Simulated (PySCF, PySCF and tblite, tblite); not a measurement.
# C7H9N: a path driven as ring inversion, and NMR exchange, part 2 of 2

PySCF and tblite. Atoms count from 0. The steps go on from the part before.

### Step 9. Shieldings, start: B97-D/pcSseg-1

What the job is given:

```
{"job": {"kind": "nmr", "xc": "B97-D", "basis": "pcSseg-1", "pop": false}, "charge": 0, "multiplicity": 1}
C      2.331700    -0.064452    -0.396943
N      0.894195    -0.004589    -0.272916
C      0.279558    -1.221045     0.086256
C     -1.028829    -1.460920     0.008615
C     -2.048626    -0.500888    -0.381356
C     -1.975302     0.815795    -0.165243
C     -0.864566     1.485716     0.491363
C      0.408598     1.093398     0.465355
H      2.593575    -0.861065    -1.092309
H      2.840983    -0.251433     0.560848
H      2.691186     0.879821    -0.804160
H      0.957502    -2.003321     0.417053
H     -1.380286    -2.452277     0.258891
H     -2.944630    -0.921257    -0.819699
H     -2.812600     1.448379    -0.430615
H     -1.110813     2.378393     1.049505
H      1.161357     1.651775     1.015445
```

What it wrote:

```text
coarse grid: 14248 points
cycle   1  E = -326.4216124699  dE =  1.015e+00  |g| = 5.523e-01  |ddm| = 3.976e+00
cycle   2  E = -326.2680628920  dE =  1.535e-01  |g| = 9.015e-01  |ddm| = 1.609e+00
cycle   3  E = -326.4774486646  dE = -2.094e-01  |g| = 3.284e-01  |ddm| = 1.274e+00
cycle   4  E = -326.5092766049  dE = -3.183e-02  |g| = 6.299e-02  |ddm| = 3.930e-01
cycle   5  E = -326.5101326023  dE = -8.560e-04  |g| = 2.391e-02  |ddm| = 9.010e-02
cycle   6  E = -326.5102339356  dE = -1.013e-04  |g| = 8.470e-03  |ddm| = 2.332e-02
cycle   7  E = -326.5102487873  dE = -1.485e-05  |g| = 1.406e-03  |ddm| = 7.677e-03
cycle   8  E = -326.5102492246  dE = -4.372e-07  |g| = 4.603e-04  |ddm| = 1.645e-03
final grid: 137800 points
cycle   9  E = -326.5524189465  dE = -1.194e-04  |g| = 9.193e-03  |ddm| = 5.050e-02
cycle  10  E = -326.5523900049  dE =  2.894e-05  |g| = 1.409e-02  |ddm| = 2.448e-02
cycle  11  E = -326.5524361231  dE = -4.612e-05  |g| = 3.635e-03  |ddm| = 1.774e-02
cycle  12  E = -326.5524393377  dE = -3.215e-06  |g| = 1.104e-03  |ddm| = 4.414e-03
cycle  13  E = -326.5524396499  dE = -3.122e-07  |g| = 3.465e-04  |ddm| = 1.281e-03
cycle  14  E = -326.5524396805  dE = -3.066e-08  |g| = 7.562e-05  |ddm| = 3.649e-04
cycle  15  E = -326.5524396817  dE = -1.150e-09  |g| = 3.162e-05  |ddm| = 9.224e-05
cycle  16  E = -326.5524396819  dE = -2.379e-10  |g| = 9.912e-06  |ddm| = 3.516e-05
converged SCF energy = -326.5524396819

GIAO shielding tensors (ppm)
atom      isotropic    diamagn.    paramagn.     s11        s22        s33       span
  0 C      139.479     244.968    -105.489    117.298    120.526    180.613     63.315
  1 N      159.473     327.731    -168.258    108.096    162.967    207.355     99.259
  2 C       41.553     254.942    -213.389    -19.585      6.824    137.422    157.007
  3 C       65.444     254.305    -188.861    -30.108     84.537    141.903    172.012
  4 C       46.420     253.100    -206.680    -65.615     56.371    148.504    214.119
  5 C       46.416     253.097    -206.681    -65.623     56.341    148.529    214.152
  6 C       65.457     254.304    -188.847    -30.101     84.568    141.904    172.005
  7 C       41.523     254.945    -213.423    -19.607      6.751    137.424    157.031
  8 H       29.357      29.458      -0.101     25.610     27.460     35.001      9.391
  9 H       29.670      29.290       0.380     25.588     28.567     34.856      9.269
 10 H       29.358      29.461      -0.103     25.616     27.461     34.997      9.380
 11 H       27.095      32.518      -5.424     22.594     28.338     30.352      7.758
 12 H       26.884      30.954      -4.070     25.634     26.239     28.780      3.147
 13 H       25.917      29.570      -3.653     23.692     26.504     27.556      3.864
 14 H       25.918      29.570      -3.652     23.692     26.507     27.556      3.864
 15 H       26.884      30.952      -4.068     25.631     26.240     28.780      3.150
 16 H       27.093      32.516      -5.424     22.589     28.340     30.349      7.761
```

Run time: 38 s. Hardware: 1 thread of Arm Neoverse V1, shared host; peak memory 0.73 GiB.

Key values: HOMO -4.18 eV, LUMO -1.75 eV; dipole 1.28 D.

### Step 10. Single-point energy, saddle of leg 1: B97-D/pcSseg-1

What the job is given:

```
{"job": {"kind": "sp", "xc": "B97-D", "basis": "pcSseg-1", "pop": false}, "charge": 0, "multiplicity": 1}
C      2.405476    -0.147765     0.083238
N      0.990488    -0.026710    -0.170442
C      0.279969    -1.214848    -0.333082
C     -1.026970    -1.466595    -0.291992
C     -2.143121    -0.553173    -0.012054
C     -2.070401     0.755999     0.203340
C     -0.857518     1.585067     0.210158
C      0.415241     1.220308     0.067778
H      2.819823    -0.967716    -0.504168
H      2.621125    -0.339827     1.143076
H      2.915613     0.770628    -0.208641
H      0.942861    -2.043274    -0.554462
H     -1.323901    -2.485454    -0.496400
H     -3.113243    -1.031942     0.010576
H     -2.983508     1.304079     0.394904
H     -1.039221     2.641604     0.347195
H      1.167289     1.999618     0.110976
```

What it wrote:

```text
coarse grid: 14248 points
cycle   1  E = -326.4116175338  dE =  1.033e+00  |g| = 5.654e-01  |ddm| = 4.046e+00
cycle   2  E = -326.2121804033  dE =  1.994e-01  |g| = 9.859e-01  |ddm| = 1.673e+00
cycle   3  E = -326.4642815693  dE = -2.521e-01  |g| = 3.744e-01  |ddm| = 1.397e+00
cycle   4  E = -326.5045270489  dE = -4.025e-02  |g| = 5.297e-02  |ddm| = 4.322e-01
cycle   5  E = -326.5051433937  dE = -6.163e-04  |g| = 1.926e-02  |ddm| = 7.686e-02
cycle   6  E = -326.5052006359  dE = -5.724e-05  |g| = 9.230e-03  |ddm| = 1.844e-02
cycle   7  E = -326.5052195438  dE = -1.891e-05  |g| = 1.013e-03  |ddm| = 7.061e-03
cycle   8  E = -326.5052197471  dE = -2.032e-07  |g| = 4.457e-04  |ddm| = 1.149e-03
final grid: 137800 points
cycle   9  E = -326.5480754132  dE = -1.180e-04  |g| = 9.151e-03  |ddm| = 5.905e-02
cycle  10  E = -326.5480490103  dE =  2.640e-05  |g| = 1.360e-02  |ddm| = 2.272e-02
cycle  11  E = -326.5480916274  dE = -4.262e-05  |g| = 4.042e-03  |ddm| = 1.655e-02
cycle  12  E = -326.5480958326  dE = -4.205e-06  |g| = 9.675e-04  |ddm| = 4.740e-03
cycle  13  E = -326.5480960626  dE = -2.299e-07  |g| = 3.145e-04  |ddm| = 1.077e-03
cycle  14  E = -326.5480960856  dE = -2.304e-08  |g| = 1.164e-04  |ddm| = 3.697e-04
cycle  15  E = -326.5480960884  dE = -2.729e-09  |g| = 6.486e-05  |ddm| = 1.652e-04
cycle  16  E = -326.5480960895  dE = -1.132e-09  |g| = 8.752e-06  |ddm| = 6.597e-05
cycle  17  E = -326.5480960895  dE = -1.421e-11  |g| = 4.611e-06  |ddm| = 1.301e-05
converged SCF energy = -326.5480960895
```

Wall time 29 s (1 thread of Arm Neoverse V1, shared host); peak memory 0.49 GiB.

Key values: HOMO -3.59 eV, LUMO -2.22 eV; dipole 1.90 D.

### Step 11. Second level: B97-D/pcSseg-1 + D3(BJ)

What the job is given:

```
{"job": {"smiles": "CN1C=CC=CC=C1", "charge": 0, "mult": 1, "motion": "ring", "what": "7-membered ring", "atoms": [1, 2, 3, 4, 5, 6, 7], "ring": [1, 2, 3, 4, 5, 6, 7], "study": "path", "level": {"kind": "nmr", "xc": "B97-D", "basis": "pcSseg-1", "wide": true}, "fields": [90, 100, 400], "first": 2, "seed": 690, "kind": "pathvar"}, "charge": 0, "multiplicity": 1}
C      2.331700    -0.064452    -0.396943
N      0.894195    -0.004589    -0.272916
C      0.279558    -1.221045     0.086256
C     -1.028829    -1.460920     0.008615
C     -2.048626    -0.500888    -0.381356
C     -1.975302     0.815795    -0.165243
C     -0.864566     1.485716     0.491363
C      0.408598     1.093398     0.465355
H      2.593575    -0.861065    -1.092309
H      2.840983    -0.251433     0.560848
H      2.691186     0.879821    -0.804160
H      0.957502    -2.003321     0.417053
H     -1.380286    -2.452277     0.258891
H     -2.944630    -0.921257    -0.819699
H     -2.812600     1.448379    -0.430615
H     -1.110813     2.378393     1.049505
H      1.161357     1.651775     1.015445
```

What it wrote:

```text
stationary points (kcal/mol above the start)
  n  kind          group   xTB      DFT    lowest mode
  0  minimum      Cs       0.00     0.00      99.3
  1  saddle       Cs       2.38     3.35     -75.9
  2  minimum      Cs       0.00     0.00      98.5

GFN2-xTB energies: T/K, barrier G, reaction G (kcal/mol), k forward, k back (1/s)
 150.00     2.41     0.00   9.55e+08   9.67e+08
 200.00     2.44     0.00   8.98e+09   9.05e+09
 250.00     2.49     0.00   3.44e+10   3.47e+10
 298.15     2.57     0.00   8.19e+10   8.23e+10
 350.00     2.66     0.00   1.59e+11    1.6e+11
 400.00     2.77     0.00   2.55e+11   2.56e+11
 500.00     3.03     0.00   4.91e+11   4.93e+11

PBE/pcSseg-1 + D3(BJ) energies: T/K, barrier G, reaction G (kcal/mol), k forward, k back (1/s)
 150.00     3.14     0.00   8.22e+07   8.32e+07
 200.00     3.17     0.00   1.43e+09   1.44e+09
 250.00     3.22     0.00   7.91e+09   7.95e+09
 298.15     3.30     0.00   2.38e+10    2.4e+10
 350.00     3.39     0.00   5.55e+10   5.58e+10
 400.00     3.50     0.00   1.02e+11   1.02e+11
 500.00     3.77     0.00   2.35e+11   2.36e+11

B97-D/pcSseg-1 + D3(BJ) energies: T/K, barrier G, reaction G (kcal/mol), k forward, k back (1/s)
 150.00     3.38     0.00    3.7e+07   3.74e+07
 200.00     3.41     0.00   7.84e+08    7.9e+08
 250.00     3.46     0.00    4.9e+09   4.93e+09
 298.15     3.53     0.00    1.6e+10    1.6e+10
 350.00     3.63     0.00   3.95e+10   3.96e+10
 400.00     3.74     0.00   7.54e+10   7.57e+10
 500.00     4.00     0.00   1.85e+11   1.86e+11
```

Run time: 2.6 min. Hardware: 1 thread of Arm Neoverse V1, shared host; peak memory 0.73 GiB. This counts the runs that the step sums up.

Barriers by level (kcal/mol; entropies in cal/(mol K)). Zero-point and thermal terms come from xTB in every row. ΔG‡ leaves symmetry out; the rate counts one path; effective ΔG‡, where given, is the barrier that would give that rate by Eyring's equation alone:

| level | ΔE‡ | with zero-point | ΔH‡ | ΔS‡ | ΔG‡ (298 K) | ΔE of reaction | k at 298 K (1/s) | effective ΔG‡ |
| --- | --- | --- | --- | --- | --- | --- | --- | --- |
| GFN2-xTB | 2.38 | 2.46 | 2.19 | -1.3 | 2.57 | 0.00 | 8.2e+10 | 2.57 |
| PBE/pcSseg-1 + D3(BJ) | 3.11 | 3.19 | 2.92 | -1.3 | 3.30 | 0.00 | 2.4e+10 | 3.30 |
| B97-D/pcSseg-1 + D3(BJ) | 3.35 | 3.43 | 3.16 | -1.3 | 3.53 | 0.00 | 1.6e+10 | 3.53 |

### Step 12. What came out

This closing draws on all 2 parts.

| quantity | value |
| --- | --- |
| barrier (PBE/pcSseg-1 + D3(BJ)) | ΔE‡ 3.1, ΔG‡(298 K) 3.3 kcal/mol |
| barrier (GFN2-xTB) | ΔE‡ 2.4 kcal/mol |
| rate at 298 K | 2.4e+10 s⁻¹ |
| end of the path | the start, renumbered or mirrored |

**Reading.** The barrier is 3.1 kcal/mol at the DFT level (xTB: 2.4); with thermal terms and the count of paths the DFT value gives a rate of 2.4e+10 s⁻¹ at 298 K. An error of 1.4 kcal/mol changes that rate tenfold. No two sites that the motion interchanges differ enough in shielding to show exchange. B97-D/pcSseg-1 + D3(BJ) moves the barrier from 3.1 to 3.4 kcal/mol.
